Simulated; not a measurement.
# Sr3MoO6: the cost of one run

Method: DFT PBE, scalar-relativistic, plane waves, PAW.

## (1) The starting structure

Symmetry: Fm-3m, No. 225, cubic system. The conventional cell has a = 8.591 Å, b = 8.591 Å, c = 8.591 Å, α = 90.00°, β = 90.00°, γ = 90.00°. Around Sr (site symmetry -43m) lie 12 O at 3.04 Å. Sr (site symmetry m-3m) has 6 O at 2.36 Å as nearest neighbours. Mo (site symmetry m-3m) is surrounded by 6 O at 1.94 Å. O (site symmetry 4mm) is surrounded by 1 Mo at 1.94 Å and 1 Sr at 2.36 Å.

Structure file:

```cif
data_structure
_symmetry_space_group_name_H-M 'P 1'
_symmetry_Int_Tables_number 1
_cell_length_a 6.0745
_cell_length_b 6.0745
_cell_length_c 6.0745
_cell_angle_alpha 60.000
_cell_angle_beta 60.000
_cell_angle_gamma 60.000
_cell_volume 158.49
loop_
_atom_site_label
_atom_site_type_symbol
_atom_site_fract_x
_atom_site_fract_y
_atom_site_fract_z
_atom_site_occupancy
Sr1 Sr 0.25000 0.25000 0.25000 1
Sr2 Sr 0.75000 0.75000 0.75000 1
Sr3 Sr 0.50000 0.50000 0.50000 1
Mo1 Mo 0.00000 0.00000 0.00000 1
O1 O 0.77440 0.22560 0.22560 1
O2 O 0.22560 0.77440 0.77440 1
O3 O 0.22560 0.77440 0.22560 1
O4 O 0.77440 0.22560 0.77440 1
O5 O 0.22560 0.22560 0.77440 1
O6 O 0.77440 0.77440 0.22560 1
```

The structure comes from the Materials Project (structure only).

## (2) Self-consistent density

File input.yaml:

```yaml
crystal:
  lattice:
    - [0.0, 4.295288, 4.295288]
    - [4.295288, 0.0, 4.295288]
    - [4.295288, 4.295288, 0.0]
  atoms:
    - { symbol: Sr, position: [0.25, 0.25, 0.25] }
    - { symbol: Sr, position: [0.75, 0.75, 0.75] }
    - { symbol: Sr, position: [0.5, 0.5, 0.5] }
    - { symbol: Mo, position: [0.0, 0.0, 0.0] }
    - { symbol: O, position: [0.774397, 0.225603, 0.225603] }
    - { symbol: O, position: [0.225603, 0.774397, 0.774397] }
    - { symbol: O, position: [0.225603, 0.774397, 0.225603] }
    - { symbol: O, position: [0.774397, 0.225603, 0.774397] }
    - { symbol: O, position: [0.225603, 0.225603, 0.774397] }
    - { symbol: O, position: [0.774397, 0.774397, 0.225603] }
basis:
  ecutwfc: 420
  fft_grid_basis: typed
kpoints:
  mp_grid: { grid: [6, 6, 6] }
hamiltonian:
  xc: pbe
scf:
  occupations: { method: gaussian, width: 0.05 }
output:
  forces: true
  stress: true
  eigenvalues: true
  bader: true
  write_density: true
  volumetric_format: npy
  elf: true
```

Command:

```
$ dft run input.yaml --threads 2 --pin off --max-ram 4096MiB --backend cpu --events-out ev --progress --plain --runs-dir out
```

Q: Estimate wall time and peak memory on 2 threads of Arm Neoverse V1, shared host.

About 36 s, with a peak of 0.5 GiB.
